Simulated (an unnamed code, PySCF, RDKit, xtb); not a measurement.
# Which structure has the formula C2H2Ga2?, part 2 of 2

Only the formula C2H2Ga2 is given. Aim: find the structure of lowest free energy at 298.15 K, then its properties.

xtb, the unnamed code and PySCF; isolated molecules.

## (11) c463 at CCSD(T)/def2-SVP

input.yaml

```yaml
basis:
  gaussian:
    orbitals: def2-SVP
crystal:
  periodic: [false, false, false]
  atoms:
    - {symbol: C, position_ang: [0.502989, -0.227810, 0.494007]}
    - {symbol: C, position_ang: [0.592728, -0.679591, -0.770579]}
    - {symbol: Ga, position_ang: [-0.558709, 0.886827, -1.170939]}
    - {symbol: Ga, position_ang: [-0.432138, 1.406135, 1.591517]}
    - {symbol: H, position_ang: [1.006871, -0.742021, 1.342658]}
    - {symbol: H, position_ang: [1.143299, -1.564770, -1.114185]}
correlation:
  method: ccsd_t
  frozen_orbitals: {C: 1, H: 0, Ga: 9}
```

Run with:

```
$ dft run input.yaml --threads 2 --pin off --max-ram 4350MiB --events-out events.jsonl --progress --plain --runs-dir runs
```

Log, cut to the lines that bear on the results:

```text
Warning: RAYON_NUM_THREADS=2 ignored (pool sized by the plan → 2); use --threads N
Functional definition: HF
  name "HF"
[...]
1036 factors; integrals over basis functions are off by at most 1.1e-3 eV
[...]
mean field -106744.04995237 eV, -3922.7714820337 hartree, gradient 4.5e-6 eV, S^2 0.000000; 1 other end points of the search recorded, 0 dependent functions left out
20 core orbitals not correlated: weight in the atoms' cores, before any rotation towards them, 1.000 or more for the frozen orbitals, at most 0.000 for the correlated occupied ones
reference -106744.04995237 eV, -3922.7714820337 hartree; 18, 18 occupied and 64, 64 virtual orbitals, 1036 factors
second order -17.87210389 eV of doubles, -0.00000000 eV of singles
cycle   1  -17.15359544 eV  change    7.2e-1 eV  update   1.4e-1
[...]
cycle  11  -18.01981515 eV  change   -3.0e-5 eV  update   2.0e-5
perturbative correction -0.83496611 eV, -0.0306844387 hartree
Total energy: -106762.90473363 eV, -3923.4643824649 hartree
```

It took 9.9 s on 2 threads of Arm Neoverse V1, shared host.

## (12) Free energies and the winner

Energies in kcal/mol from c486; G adds the thermal terms to the CCSD(T)/def2-SVP + MP2/def2-TZVPP - MP2/def2-SVP energy.

```
label                SMILES     spin  PBE0-D3(BJ)/def2-SVP  HF/def2-SVP  MP2/def2-SVP  CCSD(T)/def2-SVP + MP2/def2-TZVPP - MP2/def2-SVP    G  share at equilibrium     T1
 c486  [CH2][C]([Ga])[Ga] ‡  singlet                   0.0          0.0           0.0                                               0.0  0.0                52.3 %  0.013
 c515    [Ga][CH][CH][Ga] ‡  singlet                  -1.3          2.5           0.1                                              -0.8  0.3                29.1 %  0.015
 c463  [CH]1[CH][Ga][Ga]1 ‡  singlet                  -0.9          9.1           0.9                                              -0.6  0.6                18.5 %  0.016
```

‡ marks the bonded skeleton alone, with all bonds drawn single: no Lewis structure was assigned that passes a check against the bond lengths.

Lowest found: c486, `[CH2][C]([Ga])[Ga]` ‡, a singlet of point group Cs. Bond lengths: C1–C2 1.356 Å, C2–Ga3 2.021 Å, C2–Ga4 2.038 Å, C1–H5 1.116 Å, C1–H6 1.106 Å. Angles: C1–C2–Ga3 117.7°, C1–C2–Ga4 100.6°, Ga3–C2–Ga4 141.7°, C2–C1–H5 123.9°, C2–C1–H6 125.2°, H5–C1–H6 110.9°.

```xyz
6

C     0.3046   -0.3189   -0.5606
C     0.5410    0.9256   -0.0766
Ga    1.6265    1.0834    1.6207
Ga   -0.4258    2.0579   -1.4681
H    -0.2811   -0.5255   -1.4877
H     0.6589   -1.2602   -0.1009
```

‡ marks the bonded skeleton alone, with all bonds drawn single: no Lewis structure was assigned that passes a check against the bond lengths.

## (13) Density, orbitals and dipole (PBE0/def2-TZVPD)

input.yaml

```yaml
basis:
  gaussian: {orbitals: def2-TZVPD}
crystal:
  periodic: [false, false, false]
  atoms:
    - {symbol: C, position_ang: [0.304635, -0.318895, -0.560640]}
    - {symbol: C, position_ang: [0.541040, 0.925629, -0.076618]}
    - {symbol: Ga, position_ang: [1.626523, 1.083447, 1.620736]}
    - {symbol: Ga, position_ang: [-0.425765, 2.057874, -1.468080]}
    - {symbol: H, position_ang: [-0.281084, -0.525532, -1.487662]}
    - {symbol: H, position_ang: [0.658891, -1.260171, -0.100876]}
hamiltonian: {xc: pbe0}
output: {forces: true, orbitals: {seedname: orbitals}}
```

Run with:

```
$ dft run input.yaml --threads 2 --pin off --max-ram 4350MiB --events-out events.jsonl --progress --plain --runs-dir runs
```

Log, cut to the lines that bear on the results:

```text
Warning: RAYON_NUM_THREADS=2 ignored (pool sized by the plan → 2); use --threads N
[... 2 set-up lines as earlier in the session ...]
[...]
1298 factors; their error is unknown
[...]
mean field -106845.07234379 eV, -3926.4839864429 hartree, gradient 2.7e-5 eV, S^2 0.000000; 0 other end points of the search recorded, 0 dependent functions left out
[...]
reference -106845.07237847 eV, -3926.4839877177 hartree; 38, 38 occupied and 162, 162 virtual orbitals, 1298 factors
Total energy: -106845.07237847 eV, -3926.4839877177 hartree
Atom 0 at     0.304635    -0.318895    -0.560640 Å, force     0.009231     0.150095     0.028396 eV/Å
Atom 1 at     0.541040     0.925629    -0.076618 Å, force    -0.060677    -0.368252    -0.128863 eV/Å
Atom 2 at     1.626523     1.083447     1.620736 Å, force    -0.016838    -0.015448    -0.027661 eV/Å
Atom 3 at    -0.425765     2.057874    -1.468080 Å, force     0.021487    -0.076175     0.026268 eV/Å
Atom 4 at    -0.281084    -0.525532    -1.487662 Å, force     0.140979     0.049406     0.222834 eV/Å
Atom 5 at     0.658891    -1.260171    -0.100876 Å, force    -0.094181     0.260374    -0.120974 eV/Å
Dipole moment:    -0.012899    -0.024778    -0.022366 e Å
```

Run time: 8.4 s. Hardware: 2 threads of Arm Neoverse V1, shared host; peak memory 0.61 GiB.

## (14) Frequencies after a tight-binding relaxation (GFN2-xTB)

start.xyz

```xyz
6
c486
C      0.304635    -0.318895    -0.560640
C      0.541040     0.925629    -0.076618
Ga     1.626523     1.083447     1.620736
Ga    -0.425765     2.057874    -1.468080
H     -0.281084    -0.525532    -1.487662
H      0.658891    -1.260171    -0.100876
```

Run with:

```
$ xtb start.xyz --gfn 2 --ohess tight
```

Log, cut to the lines that bear on the results:

```text
* xtb version 6.7.1
[...]
          :  # basis functions                  30          :
[...]
          :  # electrons                        16          :
[...]
          :  Hamiltonian                  GFN2-xTB          :
[...]
          :  net charge                          0          :
          :  unpaired electrons                  0          :
[...]
   *** convergence criteria satisfied after 12 iterations ***
[...]
   *** GEOMETRY OPTIMIZATION CONVERGED AFTER 11 ITERATIONS ***
[...]
   *** convergence criteria satisfied after 3 iterations ***
[...]
         ::                     SUMMARY                     ::
         :::::::::::::::::::::::::::::::::::::::::::::::::::::
         :: total energy              -7.593632462282 Eh    ::
         :: gradient norm              0.000067974205 Eh/a0 ::
         :: HOMO-LUMO gap              2.363701321535 eV    ::
         ::.................................................::
         :: SCC energy                -7.667951630476 Eh    ::
         :: -> isotropic ES            0.018904690098 Eh    ::
         :: -> anisotropic ES          0.005819222137 Eh    ::
         :: -> anisotropic XC          0.003093285562 Eh    ::
         :: -> dispersion             -0.004759308082 Eh    ::
         :: repulsion energy           0.074319168194 Eh    ::
         :: add. restraining           0.000000000000 Eh    ::
         :: total charge              -0.000000000000 e     ::
         :::::::::::::::::::::::::::::::::::::::::::::::::::::
[...]
         8        2.0000           -0.2630030              -7.1567 (HOMO)
         9                         -0.1761385              -4.7930 (LUMO)
[...]
     #   Z          covCN         q      C6AA      α(0)
     1   6          3.231    -0.068    28.815     8.715
     2   6          2.617    -0.322    37.069     9.958
     3  31          1.023     0.222   318.443    45.534
     4  31          1.024     0.222   318.416    45.531
     5   1          0.920    -0.027     3.572     2.956
     6   1          0.920    -0.027     3.571     2.955
[...]
          | TOTAL ENERGY               -7.593632462283 Eh   |
          | TOTAL ENTHALPY             -7.560491672940 Eh   |
          | TOTAL FREE ENERGY          -7.598188414303 Eh   |
          | GRADIENT NORM               0.000067966291 Eh/α |
[...]
```

## (15) Electronic excitations (TD-PBE0/def2-SVPD)

An in-house driver calls PySCF's response routines at TD-PBE0/def2-SVPD; it has no typed input.

Log:

```text
coarse grid: 30136 points
cycle   1  E = -3925.8288638722  dE = -8.259e-01  |g| = 6.524e-01  |ddm| = 4.037e+00
cycle   2  E = -3925.6902719715  dE =  1.386e-01  |g| = 9.605e-01  |ddm| = 2.484e+00
cycle   3  E = -3925.9086533610  dE = -2.184e-01  |g| = 1.055e-01  |ddm| = 1.419e+00
cycle   4  E = -3925.9113788035  dE = -2.725e-03  |g| = 3.931e-02  |ddm| = 2.114e-01
cycle   5  E = -3925.9116158413  dE = -2.370e-04  |g| = 1.624e-02  |ddm| = 7.176e-02
cycle   6  E = -3925.9116934369  dE = -7.760e-05  |g| = 1.987e-03  |ddm| = 2.298e-02
cycle   7  E = -3925.9116947108  dE = -1.274e-06  |g| = 2.014e-04  |ddm| = 5.528e-03
final grid: 59744 points
cycle   8  E = -3925.9117045605  dE =  2.971e-09  |g| = 2.979e-04  |ddm| = 2.303e-03
cycle   9  E = -3925.9117045045  dE =  5.600e-08  |g| = 5.346e-04  |ddm| = 1.079e-03
cycle  10  E = -3925.9117045868  dE = -8.228e-08  |g| = 4.481e-05  |ddm| = 7.097e-04
cycle  11  E = -3925.9117045874  dE = -5.602e-10  |g| = 5.240e-06  |ddm| = 7.032e-05
converged SCF energy = -3925.9117045874

Static polarisability (au): isotropic 107.470, principal 79.881 103.267 139.261

Singlet excitations
state   eV       nm        f      main configurations
  1   2.0976    591.1   0.00130   H->L 0.99
  2   2.5257    490.9   0.00701   H->L+1 0.99
  3   2.7116    457.2   0.04644   H->L+2 0.99
  4   3.1631    392.0   0.05895   H->L+3 0.99
  5   3.8611    321.1   0.03576   H-1->L 0.98
  6   4.2189    293.9   0.06938   H-1->L+1 0.98
  7   4.4633    277.8   0.00136   H-1->L+2 0.82, H->L+5 0.16
  8   4.4936    275.9   0.00008   H->L+5 0.82, H-1->L+2 0.16

Triplet excitations (Tamm-Dancoff, eV): 1.6813 1.8639 2.0764
```

The roots found:

```
excited state  energy (eV)  strength
            1        2.098    0.0013
            2        2.526    0.0070
            3        2.712    0.0464
            4        3.163    0.0590
            5        3.861    0.0358
            6        4.219    0.0694
            7        4.463    0.0014
            8        4.494    0.0001
```

## (16) NMR shieldings (GIAO PBE0/pcSseg-1)

An in-house driver calls PySCF's response routines at GIAO PBE0/pcSseg-1; it has no typed input.

Log:

```text
coarse grid: 30136 points
cycle   1  E = -3925.8940730376  dE = -8.995e-01  |g| = 1.272e+00  |ddm| = 2.621e+00
cycle   2  E = -3925.7071279541  dE =  1.869e-01  |g| = 1.524e+00  |ddm| = 1.693e+00
cycle   3  E = -3926.0285472437  dE = -3.214e-01  |g| = 2.112e-01  |ddm| = 1.247e+00
cycle   4  E = -3926.0397065230  dE = -1.116e-02  |g| = 9.515e-02  |ddm| = 3.049e-01
cycle   5  E = -3926.0414468169  dE = -1.740e-03  |g| = 2.551e-02  |ddm| = 9.736e-02
cycle   6  E = -3926.0416221826  dE = -1.754e-04  |g| = 6.449e-03  |ddm| = 2.597e-02
cycle   7  E = -3926.0416323147  dE = -1.013e-05  |g| = 3.247e-04  |ddm| = 6.657e-03
cycle   8  E = -3926.0416323584  dE = -4.370e-08  |g| = 1.222e-04  |ddm| = 9.742e-04
final grid: 59744 points
cycle   9  E = -3926.0416221841  dE = -5.480e-09  |g| = 1.396e-04  |ddm| = 4.269e-04
cycle  10  E = -3926.0416221827  dE =  1.464e-09  |g| = 1.847e-04  |ddm| = 2.501e-04
cycle  11  E = -3926.0416221873  dE = -4.653e-09  |g| = 2.475e-05  |ddm| = 1.292e-04
cycle  12  E = -3926.0416221875  dE = -1.983e-10  |g| = 7.146e-06  |ddm| = 3.664e-05
converged SCF energy = -3926.0416221875

GIAO shielding tensors (ppm)
atom      isotropic    diamagn.    paramagn.     s11        s22        s33       span
  0 C       38.227     256.147    -217.920   -126.255     32.088    208.846    335.101
  1 C      -80.229     266.016    -346.245   -186.197   -100.349     45.859    232.055
  2 Ga    1010.058    2635.666   -1625.608    166.989    389.368   2473.816   2306.827
  3 Ga    1258.905    2636.423   -1377.518    457.625    782.130   2536.961   2079.336
  4 H       24.638      30.217      -5.578     19.859     26.449     27.608      7.749
  5 H       23.722      30.627      -6.905     19.764     24.753     26.649      6.885
```

Isotropic shieldings (absolute, not shifts):

```
atoms  shielding (ppm)
   C1             38.2
   C2            -80.2
  Ga3           1010.1
  Ga4           1258.9
   H5            24.64
   H6            23.72
```

## (17) The cation at the same geometry (PBE0/def2-TZVPD)

input.yaml

```yaml
crystal:
  periodic: [false, false, false]
  atoms:
    - symbol: C
      position_ang: [0.304635, -0.318895, -0.560640]
    - symbol: C
      position_ang: [0.541040, 0.925629, -0.076618]
    - symbol: Ga
      position_ang: [1.626523, 1.083447, 1.620736]
    - symbol: Ga
      position_ang: [-0.425765, 2.057874, -1.468080]
    - symbol: H
      position_ang: [-0.281084, -0.525532, -1.487662]
    - symbol: H
      position_ang: [0.658891, -1.260171, -0.100876]
basis:
  gaussian:
    orbitals: def2-TZVPD
total_charge: 1
magnetization:
  spin_polarized: true
  initial_magnetization: 1
hamiltonian:
  xc: {name: PBE0}
```

Run with:

```
$ dft run input.yaml --threads 2 --pin off --max-ram 4350MiB --events-out events.jsonl --progress --plain --runs-dir runs
```

Log:

```text
Warning: RAYON_NUM_THREADS=2 ignored (pool sized by the plan → 2); use --threads N
[... 2 set-up lines as earlier in the session ...]
  parameter a = 0.25
  parameter kappa = 0.804
  parameter beta = 0.06672455060314922
  exchange = (1 - a)*pbe_x(kappa = kappa, mu = beta*pi^2/3) + a*exact_x
  correlation = pbe_c(beta = beta)
1298 factors; their error is unknown
mean field evaluation 1: about -106775.1276 eV, gradient 9.7e1 eV
mean field evaluation 2: about -106363.6073 eV, gradient 1.7e2 eV
mean field evaluation 4: about -106824.7424 eV, gradient 4.7e1 eV
mean field evaluation 8: about -106837.9722 eV, gradient 1.1e0 eV
mean field evaluation 16: about -106838.3168 eV, gradient 6.3e-3 eV
mean field -106838.31676552 eV, -3926.2357235207 hartree, gradient 1.8e-5 eV, S^2 0.764694; 0 other end points of the search recorded, 0 dependent functions left out
reference -106838.31679456 eV, -3926.2357245881 hartree; 38, 37 occupied and 162, 163 virtual orbitals, 1298 factors
Total energy: -106838.31679456 eV, -3926.2357245881 hartree
```

Wall time 14 s (2 threads of Arm Neoverse V1, shared host); peak memory 0.81 GiB.

Difference from the parent: 6.76 eV.

## (18) The anion at the same geometry (PBE0/def2-TZVPD)

input.yaml

```yaml
crystal:
  periodic: [false, false, false]
  atoms:
    - {symbol: C, position_ang: [0.304635, -0.318895, -0.560640]}
    - {symbol: C, position_ang: [0.541040, 0.925629, -0.076618]}
    - {symbol: Ga, position_ang: [1.626523, 1.083447, 1.620736]}
    - {symbol: Ga, position_ang: [-0.425765, 2.057874, -1.468080]}
    - {symbol: H, position_ang: [-0.281084, -0.525532, -1.487662]}
    - {symbol: H, position_ang: [0.658891, -1.260171, -0.100876]}
basis:
  gaussian:
    orbitals: def2-TZVPD
total_charge: -1
magnetization:
  spin_polarized: true
  initial_magnetization: 1
hamiltonian:
  xc: pbe0
scf:
  lower_state_search: "off"
```

Run with:

```
$ dft run input.yaml --threads 2 --pin off --max-ram 4350MiB --events-out events.jsonl --progress --plain --runs-dir runs
```

Log, cut to the lines that bear on the results:

```text
Warning: RAYON_NUM_THREADS=2 ignored (pool sized by the plan → 2); use --threads N
[... 2 set-up lines as earlier in the session ...]
[...]
1298 factors; their error is unknown
[...]
mean field -106845.38446901 eV, -3926.4954568332 hartree, gradient 7.2e-6 eV, S^2 0.763361; 0 other end points of the search recorded, 0 dependent functions left out
reference -106845.38450300 eV, -3926.4954580824 hartree; 39, 38 occupied and 161, 162 virtual orbitals, 1298 factors
Total energy: -106845.38450300 eV, -3926.4954580824 hartree
Checks for a lower state left out: stability, starts, cluster_reference, orbital_swaps, neighbouring_geometries, increment
```

It took 12 s on 2 threads of Arm Neoverse V1, shared host; peak memory 0.71 GiB.

Parent less the species with the added electron: 0.31 eV.

## (19) The triplet at the same geometry (PBE0/def2-TZVPD)

Changes to input.yaml since step 18:

```diff
@@ -1 +1,4 @@
+basis:
+  gaussian:
+    orbitals: def2-TZVPD
 crystal:
@@ -9,12 +12,6 @@
     - {symbol: H, position_ang: [0.658891, -1.260171, -0.100876]}
-basis:
-  gaussian:
-    orbitals: def2-TZVPD
-total_charge: -1
 magnetization:
   spin_polarized: true
-  initial_magnetization: 1
+  initial_magnetization: 2
 hamiltonian:
   xc: pbe0
-scf:
-  lower_state_search: "off"
```

Run with:

```
$ dft run input.yaml --threads 2 --pin off --max-ram 4350MiB --events-out events.jsonl --progress --plain --runs-dir runs
```

Log, cut to the lines that bear on the results:

```text
Warning: RAYON_NUM_THREADS=2 ignored (pool sized by the plan → 2); use --threads N
[... 7 set-up lines as earlier in the session ...]
1298 factors; their error is unknown
mean field evaluation 1: about -106824.4651 eV, gradient 5.8e1 eV
mean field evaluation 2: about -106668.6179 eV, gradient 1.4e2 eV
mean field evaluation 4: about -106838.7907 eV, gradient 2.4e1 eV
mean field evaluation 8: about -106843.0201 eV, gradient 3.6e-1 eV
mean field evaluation 16: about -106843.3721 eV, gradient 3.9e-2 eV
mean field evaluation 32: about -106843.3722 eV, gradient 1.3e-5 eV
mean field evaluation 64: about -106843.1809 eV, gradient 2.3e-2 eV
mean field -106843.37222787 eV, -3926.4215083355 hartree, gradient 5.8e-6 eV, S^2 2.017503; 8 other end points of the search recorded, 0 dependent functions left out
reference -106843.37226096 eV, -3926.4215095515 hartree; 39, 37 occupied and 161, 163 virtual orbitals, 1298 factors
Total energy: -106843.37226096 eV, -3926.4215095515 hartree
```

Wall time 56 s (2 threads of Arm Neoverse V1, shared host); peak memory 1.2 GiB.

It lies 1.70 eV above the singlet.

## (20) Results

The summary covers parts 1 to 2.

```
                                                       quantity                                                                     value
                                         lowest structure found                                         [CH2][C]([Ga])[Ga] ‡, singlet, Cs
                                                  next finalist                     [Ga][CH][CH][Ga] ‡, singlet, 0.3 kcal/mol higher in G
                      share at equilibrium, among the finalists                                                                    52.3 %
                                                         funnel  36 starts, 18 minima at GFN2-xTB, 11 screening runs, 4 relaxed, 3 ranked
harmonic wavenumbers, lowest and highest (PBE0-D3(BJ)/def2-SVP)                                                          33 and 3056 cm⁻¹
                            rotational constants, same geometry                                              0.285, 0.03275, 0.02937 cm⁻¹
                                dipole moment (PBE0/def2-TZVPD)                                                                    0.17 D
                                  HOMO energy (PBE0/def2-TZVPD)                                                                  -5.11 eV
                                  LUMO energy (PBE0/def2-TZVPD)                                                                  -1.74 eV
                                HOMO–LUMO gap (PBE0/def2-TZVPD)                                                                   3.37 eV
                          lowest excitation (TD-PBE0/def2-SVPD)                                                       2.10 eV (f = 0.001)
                   strongest of the states computed, same level                                                       4.22 eV (f = 0.069)
            lowest triplet excitation, same level, Tamm-Dancoff                                                                   1.68 eV
                                     vertical ionisation energy                                                                   6.76 eV
                                     vertical electron affinity                                                                   0.31 eV
                                  vertical triplet less singlet                                                                  +1.70 eV
```

`[CH2][C]([Ga])[Ga]` ‡ comes out lowest. Its margin of 0.3 kcal/mol is inside the likely error of CCSD(T)/def2-SVP + MP2/def2-TZVPP - MP2/def2-SVP with harmonic terms (about 1.5 kcal/mol), so the order of the first two is not settled. The thermal terms turn the order: in electronic energy alone `[Ga][CH][CH][Ga]` ‡ is lowest. With modes this soft, harmonic terms can't settle so small a difference. HF/def2-SVP and MP2/def2-SVP already put its bonding pattern lowest among the structures in one piece; PBE0-D3(BJ)/def2-SVP favours the singlet [Ga][CH][CH][Ga] ‡. One minimum inside the window was never screened. The search is not exhaustive (a finite list of starts, one conformer a finalist), so a lower isomer can't be ruled out. Patterns outside the rules of the enumeration were met only by chance. The lowest isomer need not be the one that is made and kept in a bottle, which depends on barriers.

‡ marks the bonded skeleton alone, with all bonds drawn single: no Lewis structure was assigned that passes a check against the bond lengths.
